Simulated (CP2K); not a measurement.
# SnH3F (SMILES [F][SnH3]) at PM6

What is the vertical singlet–triplet gap of SnH3F at PM6? 

The results are computed with CP2K 2026.2.

1 further run of the same task is left out (it didn't finish).

### 1 Starting point

SnH3F has 5 atoms, charge 0, and is taken as a singlet. SMILES: `[F][SnH3]`. The coordinates come from a PBE0-D4/def2-TZVP relaxation.

Bond lengths: F1–Sn2 1.926 Å, Sn2–H3 1.701 Å, Sn2–H4 1.701 Å, Sn2–H5 1.701 Å. Angles: F1–Sn2–H3 104.7°, F1–Sn2–H4 104.7°, F1–Sn2–H5 104.7°, H3–Sn2–H4 113.8°, H3–Sn2–H5 113.8°, H4–Sn2–H5 113.8°.

### 2 A single-point energy at PM6

run.inp

```
&GLOBAL
   PROJECT run
   RUN_TYPE ENERGY
   PRINT_LEVEL MEDIUM
&END GLOBAL

&FORCE_EVAL
   METHOD Quickstep
   &DFT
      ! Quickstep
      &QS
         METHOD PM6
         EPS_DEFAULT 1.0E-10
         &SE
            &COULOMB
               CUTOFF [angstrom] 50
               RC_RANGE [angstrom] 0
            &END COULOMB
            &EXCHANGE
               CUTOFF [angstrom] 50
               RC_RANGE [angstrom] 0
            &END EXCHANGE
         &END SE
      &END QS
      &POISSON
         PERIODIC NONE
         POISSON_SOLVER ANALYTIC
      &END POISSON
      ! SCF settings
      &SCF
         SCF_GUESS ATOMIC
         EPS_SCF 1.0E-07
         MAX_SCF 40
         &OT
            MINIMIZER DIIS
            PRECONDITIONER FULL_ALL
         &END OT
         &OUTER_SCF
            EPS_SCF 1.0E-07
            MAX_SCF 8
         &END OUTER_SCF
      &END SCF
      &PRINT
         &MOMENTS
            PERIODIC F
            REFERENCE COM
            MAX_MOMENT 1
         &END MOMENTS
         &MO_CUBES
            NLUMO 5
            NHOMO -1
            WRITE_CUBE F
         &END MO_CUBES
         &HIRSHFELD OFF
         &END HIRSHFELD
      &END PRINT
   &END DFT
   &SUBSYS
      &CELL
         ABC 14.7 14.6 14.7
         PERIODIC NONE
      &END CELL
      &COORD
         F      5.985450     8.353950     8.682050
         Sn     7.370850     7.569750     7.598050
         H      6.742050     7.580850     6.017950
         H      7.589350     6.009150     8.237650
         H      8.714550     8.590850     7.808050
      &END COORD
   &END SUBSYS
&END FORCE_EVAL
```

Command:

```bash
$ OMP_NUM_THREADS=1 cp2k.psmp -i run.inp -o run.out
```

Standard output:

```text
CP2K| version string:                                       CP2K version 2026.2
[...]
 GLOBAL| Method name                                                        CP2K
[...]
 GLOBAL| Run type                                                         ENERGY
[...]
                             - Atoms:                                          5
[...]
                             - Spherical basis functions:                     11
[...]
 Number of electrons:                                                         14
[...]
     1 OT DIIS     0.15E+00    0.0     0.57114335       -19.4910930217 -1.95E+01
[...]
    36 OT DIIS     0.15E+00    0.0     0.00000008       -21.5094044893 -1.21E-13
  *** SCF run converged in    36 steps ***
  Core-core repulsion energy [eV]:                            371.95769395779007
  Core Hamiltonian energy [eV]:                              -974.75348347062970
  Two-electron integral energy [eV]:                           34.99025485671657
  Electronic energy [eV]:                                    -957.25835604227143
  Total energy [eV]:                                         -585.30066208448136
  Atomic reference energy [eV]:                               583.96597658242331
  Heat of formation [kcal/mol]:                               -30.77858129933335
[...]
 SE_DIPOLE| Moment [Debye]         -2.66554693       1.50877731       2.08547820
 SE_DIPOLE| Derivative [a.u.]       0.00000000       0.00000000       0.00000000
 *** WARNING in qs_scf_post_se.F:140 :: Printing of MO cube files not ***
 *** implemented for Semi-Empirical method.                           ***
 ENERGY| Total FORCE_EVAL ( QS ) energy [hartree]            -21.509404489307492
[...]
```

Wall time 0.83 s (1 thread of Arm Neoverse N1, shared host); peak memory 0.14 GiB.

### 3 The triplet, same level

gas.inp

```
&GLOBAL
   PROJECT gas
   RUN_TYPE ENERGY
   PRINT_LEVEL MEDIUM
&END GLOBAL

&FORCE_EVAL
   METHOD QS
   &DFT
      MULTIPLICITY 3
      UNRESTRICTED_KOHN_SHAM T
      # Quickstep
      &QS
         METHOD PM6
         EPS_DEFAULT 1.0E-10
         &SE
            &COULOMB
               CUTOFF [angstrom] 50
               RC_RANGE [angstrom] 0
            &END COULOMB
            &EXCHANGE
               CUTOFF [angstrom] 50
               RC_RANGE [angstrom] 0
            &END EXCHANGE
         &END SE
      &END QS
      &POISSON
         PERIODIC NONE
         POISSON_SOLVER ANALYTIC
      &END POISSON
      # self-consistent field
      &SCF
         SCF_GUESS ATOMIC
         EPS_SCF 1.0E-07
         MAX_SCF 100
         ADDED_MOS 8
         &DIAGONALIZATION
            ALGORITHM STANDARD
         &END DIAGONALIZATION
         &MIXING
            METHOD DIRECT_P_MIXING
            ALPHA 0.4
         &END MIXING
      &END SCF
      &PRINT
         &MOMENTS
            PERIODIC F
            REFERENCE COM
            MAX_MOMENT 1
         &END MOMENTS
         &MO ON
            ENERGIES T
            OCCUPATION_NUMBERS T
            NDIGITS 6
            &EACH
               QS_SCF 0
            &END EACH
            ADD_LAST NUMERIC
         &END MO
         &HIRSHFELD OFF
         &END HIRSHFELD
      &END PRINT
   &END DFT
   # structure
   &SUBSYS
      # vacuum box
      &CELL
         ABC 14.7 14.6 14.7
         PERIODIC NONE
      &END CELL
      &COORD
         F      5.985450     8.353950     8.682050
         Sn     7.370850     7.569750     7.598050
         H      6.742050     7.580850     6.017950
         H      7.589350     6.009150     8.237650
         H      8.714550     8.590850     7.808050
      &END COORD
   &END SUBSYS
&END FORCE_EVAL
```

Command:

```bash
$ OMP_NUM_THREADS=1 cp2k.psmp -i gas.inp -o gas.out
```

Standard output:

```text
CP2K| version string:                                       CP2K version 2026.2
[...]
 GLOBAL| Method name                                                        CP2K
[...]
 GLOBAL| Run type                                                         ENERGY
[...]
 *** WARNING in qs_environment.F:2191 :: More ADDED_MOs requested for beta ***
 *** spin than available.                                                  ***
 *** WARNING in qs_environment.F:2210 :: More added MOs requested than     ***
 *** available. The full set of unoccupied MOs will be used. Use           ***
 *** 'ADDED_MOS -1' to always use all available MOs and to get rid of this ***
[...]
                             - Atoms:                                          5
[...]
                             - Spherical basis functions:                     11
[...]
 Number of electrons:                                                          8
[...]
     1 P_Mix/Diag. 0.40E+00    0.0     0.47421572       -19.2973908622 -1.93E+01
[...]
    43 DIIS/Diag.  0.92E-07    0.0     0.00000009       -21.3011794431 -1.49E-13
  *** SCF run converged in    43 steps ***
  Core-core repulsion energy [eV]:                            371.95769395779007
  Core Hamiltonian energy [eV]:                              -969.35672596134634
  Two-electron integral energy [eV]:                           35.52892316001039
  Electronic energy [eV]:                                    -951.59226438134112
  Total energy [eV]:                                         -579.63457042355105
  Atomic reference energy [eV]:                               583.96597658242331
  Heat of formation [kcal/mol]:                                99.88460681989457
[...]
 SE_DIPOLE| Moment [Debye]         -2.90368292       1.56311162       1.78805496
 SE_DIPOLE| Derivative [a.u.]       0.00000000       0.00000000       0.00000000
 ENERGY| Total FORCE_EVAL ( QS ) energy [hartree]            -21.301179443098931
[...]
```

It took 0.57 s on 1 thread of Arm Neoverse N1, shared host; peak memory 0.14 GiB.

### 4 Summary of results

Level: PM6.

| quantity | value |
| --- | --- |
| singlet: total energy | -21.50940 Eh |
| singlet: dipole moment | 3.71 D |
| singlet: heat of formation | -30.8 kcal/mol |
| triplet: total energy | -21.30118 Eh |
| triplet: dipole moment | 3.75 D |
| triplet: HOMO energy (highest over α and β) | -5.78 eV |
| triplet: LUMO energy (lowest over α and β) | -4.01 eV |
| triplet: heat of formation | 99.9 kcal/mol |
| vertical energy of the triplet above the singlet | 5.666 eV |

At this shape the triplet lies 5.67 eV (131 kcal/mol) above the singlet.
